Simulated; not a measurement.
**C₈H₁₈O₃S: one molecule under many settings**

Method: the settings change from run to run; program: unnamed code, Gaussian basis.

### Step 1. The geometry

The structure was relaxed beforehand with PBE0-D4/def2-TZVP.

SMILES `CCCCOS(=O)OCCCC`, 30 atoms, charge 0, spin multiplicity 1.

Atoms are counted from 1 here; the program's logs count them from 0.

Bond lengths: C1–C2 1.518 Å, C1–H13 1.093 Å, C1–H14 1.094 Å, C1–H15 1.092 Å, C2–C3 1.520 Å, C2–H16 1.094 Å, C2–H17 1.097 Å, C3–C4 1.509 Å, C3–H18 1.096 Å, C3–H19 1.095 Å, C4–O5 1.433 Å, C4–H20 1.095 Å, C4–H21 1.096 Å, O5–S6 1.629 Å, S6–O7 1.442 Å, S6–O8 1.610 Å, O8–C9 1.443 Å, C9–C10 1.508 Å and more. Angles: C2–C1–H13 111.0°, C2–C1–H14 111.3°, C2–C1–H15 111.5°, H13–C1–H14 107.5°, H13–C1–H15 107.6°, H14–C1–H15 107.7°, C1–C2–C3 112.6°, C1–C2–H16 109.8°, C1–C2–H17 109.8°, C3–C2–H16 109.0°, C3–C2–H17 109.0°, H16–C2–H17 106.4°, C2–C3–C4 113.5°, C2–C3–H18 109.8°, C2–C3–H19 110.0°, C4–C3–H18 107.7°, C4–C3–H19 108.9°, H18–C3–H19 106.7° and more.

As a file:

```xyz
30

C    -0.8342    2.4276   -2.9035
C    -0.7501    1.6329   -1.6127
C    -2.1054    1.4546   -0.9477
C    -2.0476    0.6574    0.3319
O    -1.2632    1.3944    1.2783
S    -1.1129    0.7060    2.7469
O    -0.3619    1.6952    3.4804
O    -0.1313   -0.5116    2.3663
C     1.2153   -0.1883    1.9617
C     1.8612   -1.4488    1.4452
C     1.2150   -2.0000    0.1847
C     1.9078   -3.2495   -0.3291
H    -1.2357    3.4285   -2.7229
H    -1.4880    1.9366   -3.6301
H     0.1482    2.5439   -3.3661
H    -0.0725    2.1311   -0.9134
H    -0.3175    0.6453   -1.8130
H    -2.7900    0.9381   -1.6306
H    -2.5508    2.4326   -0.7369
H    -3.0511    0.4935    0.7394
H    -1.5824   -0.3191    0.1574
H     1.1775    0.5829    1.1866
H     1.7470    0.2157    2.8249
H     1.8485   -2.2073    2.2354
H     2.9156   -1.2200    1.2508
H     0.1625   -2.2189    0.3888
H     1.2254   -1.2247   -0.5906
H     1.8851   -4.0470    0.4186
H     1.4288   -3.6300   -1.2339
H     2.9568   -3.0512   -0.5667
```

### Step 2. B97/def2-SVP

Options: the search for lower states set to full.

The input, in.yaml:

```yaml
crystal:
  periodic: [false, false, false]
  atoms:
    - {symbol: C, position_ang: [-0.834205, 2.427647, -2.903543]}
    - {symbol: C, position_ang: [-0.750053, 1.632874, -1.612734]}
    - {symbol: C, position_ang: [-2.105408, 1.454562, -0.947738]}
    - {symbol: C, position_ang: [-2.047557, 0.657409, 0.331931]}
    - {symbol: O, position_ang: [-1.263153, 1.394388, 1.278274]}
    - {symbol: S, position_ang: [-1.112934, 0.705964, 2.746939]}
    - {symbol: O, position_ang: [-0.361902, 1.695231, 3.480397]}
    - {symbol: O, position_ang: [-0.131321, -0.511616, 2.366257]}
    - {symbol: C, position_ang: [1.215290, -0.188273, 1.961671]}
    - {symbol: C, position_ang: [1.861163, -1.448785, 1.445228]}
    - {symbol: C, position_ang: [1.214968, -2.000038, 0.184725]}
    - {symbol: C, position_ang: [1.907801, -3.249486, -0.329147]}
    - {symbol: H, position_ang: [-1.235714, 3.428510, -2.722851]}
    - {symbol: H, position_ang: [-1.487958, 1.936644, -3.630109]}
    - {symbol: H, position_ang: [0.148177, 2.543894, -3.366125]}
    - {symbol: H, position_ang: [-0.072477, 2.131062, -0.913367]}
    - {symbol: H, position_ang: [-0.317534, 0.645257, -1.812967]}
    - {symbol: H, position_ang: [-2.789967, 0.938120, -1.630602]}
    - {symbol: H, position_ang: [-2.550795, 2.432591, -0.736850]}
    - {symbol: H, position_ang: [-3.051093, 0.493514, 0.739354]}
    - {symbol: H, position_ang: [-1.582383, -0.319104, 0.157385]}
    - {symbol: H, position_ang: [1.177473, 0.582948, 1.186605]}
    - {symbol: H, position_ang: [1.746993, 0.215684, 2.824858]}
    - {symbol: H, position_ang: [1.848479, -2.207259, 2.235401]}
    - {symbol: H, position_ang: [2.915568, -1.219997, 1.250812]}
    - {symbol: H, position_ang: [0.162493, -2.218927, 0.388752]}
    - {symbol: H, position_ang: [1.225413, -1.224687, -0.590648]}
    - {symbol: H, position_ang: [1.885087, -4.046986, 0.418641]}
    - {symbol: H, position_ang: [1.428768, -3.630006, -1.233858]}
    - {symbol: H, position_ang: [2.956779, -3.051165, -0.566700]}
basis:
  gaussian: {orbitals: def2-SVP}
hamiltonian: {xc: {name: B97}}
scf: {lower_state_search: full}
output: {forces: true}
```

Command:

```sh
> dft run in.yaml --threads 11 --pin off --events-out ev --progress --plain --max-ram 174080MiB --backend cpu
```

What time and memory should one allow on 11 threads of AMD EPYC 7R13, shared host?

About 6 s, with a peak of 1.2 GiB.
